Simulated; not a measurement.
**C2F4 (tetrafluoroethylene) at r2SCAN0/6-31G(d) (spherical functions)**

Aim: the electronic atomisation energy of C2F4 (tetrafluoroethylene) at r2SCAN0/6-31G* (spherical functions), from 3 runs. 

The calculation is run with an electronic-structure code.

## (1) The structure to begin with

The species is C2F4 (6 atoms), meant as a singlet with charge 0. As SMILES, `FC(F)=C(F)F`. The shape is that of a PBE0-D4/def2-TZVP optimisation.

Bond lengths: F1–C2 1.310 Å, C2–F3 1.310 Å, C2–C4 1.320 Å, C4–F5 1.310 Å, C4–F6 1.310 Å. Angles: F1–C2–F3 113.3°, F1–C2–C4 123.4°, F3–C2–C4 123.4°, C2–C4–F5 123.4°, C2–C4–F6 123.4°, F5–C4–F6 113.3°.

## (2) A single-point energy at r2SCAN0/6-31G(d) (spherical functions)

Input file molecule.yaml:

```yaml
crystal:
  periodic: [false, false, false]
  atoms:
    - {symbol: F, position_ang: [1.169200, -1.134500, -0.708000]}
    - {symbol: C, position_ang: [0.202500, -0.640200, 0.025700]}
    - {symbol: F, position_ang: [-0.337500, -1.520600, 0.832300]}
    - {symbol: C, position_ang: [-0.188400, 0.618800, -0.041100]}
    - {symbol: F, position_ang: [0.351500, 1.499300, -0.847600]}
    - {symbol: F, position_ang: [-1.155200, 1.113100, 0.692600]}
basis:
  gaussian:
    orbitals: 6-31G_st_-spherical.json
hamiltonian:
  xc: {name: r2SCAN0}
accuracy: high
output: {orbitals: {seedname: orbitals}}
```

The basis set 6-31G* is read from a file made from the Basis Set Exchange's data (not shown).

The run is started by

```console
$ dft run molecule.yaml --threads 1 --pin off --max-ram 3480MiB --events-out events.jsonl --progress --plain --runs-dir runs
```

The log of the run:

```text
Warning: RAYON_NUM_THREADS=1 ignored (pool sized by the plan → 1); use --threads N
Functional definition: r2SCAN0
  name "r2SCAN0"
  parameter a = 0.25
  parameter k0 = 0.174
  parameter k1 = 0.065
  parameter a1 = 4.9479
  exchange = (1 - a)*r2scan_x(k0 = k0, k1 = k1, a1 = a1) + a*exact_x
  correlation = r2scan_c
1875 factors; integrals over basis functions are off by at most 3.1e-9 eV
mean field evaluation 1: about -12930.3642 eV, gradient 2.9e1 eV
mean field evaluation 2: about -12930.0295 eV, gradient 3.3e1 eV
mean field evaluation 4: about -12931.5205 eV, gradient 3.7e-1 eV
mean field evaluation 8: about -12931.7709 eV, gradient 2.2e-2 eV
mean field evaluation 16: about -12931.7709 eV, gradient 2.3e-6 eV
mean field -12931.77090109 eV, -475.2338151458 hartree, gradient 2.3e-8 eV, S^2 0.000000; 0 other end points of the search recorded, 0 dependent functions left out
reference -12931.77090128 eV, -475.2338151529 hartree; 24, 24 occupied and 60, 60 virtual orbitals, 1875 factors
Total energy: -12931.77090128 eV, -475.2338151529 hartree
```

Run time: 13 s. Hardware: 1 thread of Arm Neoverse V1, shared host; peak memory 0.32 GiB.

## (3) The C atom

Input file run.yaml:

```yaml
basis:
  gaussian: {orbitals: 6-31G_st_-spherical.json}
crystal:
  periodic: [false, false, false]
  atoms:
    - {symbol: C, position_ang: [0.000000, 0.000000, 0.000000]}
total_charge: 0
magnetization: {spin_polarized: true, initial_magnetization: 2}
hamiltonian: {xc: {name: r2SCAN0}}
accuracy: high
```

The basis set 6-31G* is read from a file made from the Basis Set Exchange's data (not shown).

The run is started by

```console
$ dft run run.yaml --threads 1 --pin off --max-ram 3480MiB --events-out events.jsonl --progress --plain --runs-dir runs
```

The log of the run, cut to the lines that bear on the results:

```text
Warning: RAYON_NUM_THREADS=1 ignored (pool sized by the plan → 1); use --threads N
[... 8 set-up lines as earlier in the session ...]
96 factors; integrals over basis functions are off by at most 1.1e-9 eV
mean field evaluation 1: about -1029.0863 eV, gradient 4.0e0 eV
mean field evaluation 2: about -1029.1649 eV, gradient 6.9e-1 eV
mean field evaluation 4: about -1029.1663 eV, gradient 1.3e-1 eV
mean field evaluation 8: about -1029.1664 eV, gradient 6.6e-5 eV
mean field evaluation 16: about -1029.1664 eV, gradient 1.1e-8 eV
mean field -1029.16642513 eV, -37.8211685295 hartree, gradient 1.1e-8 eV, S^2 2.003594; 0 other end points of the search recorded, 0 dependent functions left out
reference -1029.16642556 eV, -37.8211685452 hartree; 4, 2 occupied and 10, 12 virtual orbitals, 96 factors
Total energy: -1029.16642556 eV, -37.8211685452 hartree
```

Wall time 0.91 s (1 thread of Arm Neoverse V1, shared host); peak memory 0.092 GiB.

## (4) The F atom at the same level

Input file job.yaml:

```yaml
crystal:
  periodic: [false, false, false]
  atoms:
    - {symbol: F, position_ang: [0.000000, 0.000000, 0.000000]}
basis:
  gaussian:
    orbitals: 6-31G_st_-spherical.json
magnetization:
  spin_polarized: true
  initial_magnetization: 1
hamiltonian:
  xc: {name: r2SCAN0}
accuracy: high
```

The basis set 6-31G* is read from a file made from the Basis Set Exchange's data (not shown).

Run the same way, it converges to -99.66913 Eh (log not shown).

## (5) Summary of results

Level: r2SCAN0/6-31G* (spherical functions).

| quantity | value |
| --- | --- |
| molecule: total energy | -475.23382 Eh |
| molecule: HOMO energy | -7.33 eV |
| molecule: LUMO energy | 1.36 eV |
| molecule: HOMO–LUMO gap | 8.70 eV |
| C atom: total energy | -37.82117 Eh |
| C atom: ⟨S²⟩ | 2.004 |
| F atom: total energy | -99.66913 Eh |
| F atom: ⟨S²⟩ | 0.752 |
| electronic atomisation energy | 24.898 eV |

In words: Taking the molecule apart into free atoms costs 24.90 eV (574 kcal/mol), before zero-point energy and without spin-orbit coupling.
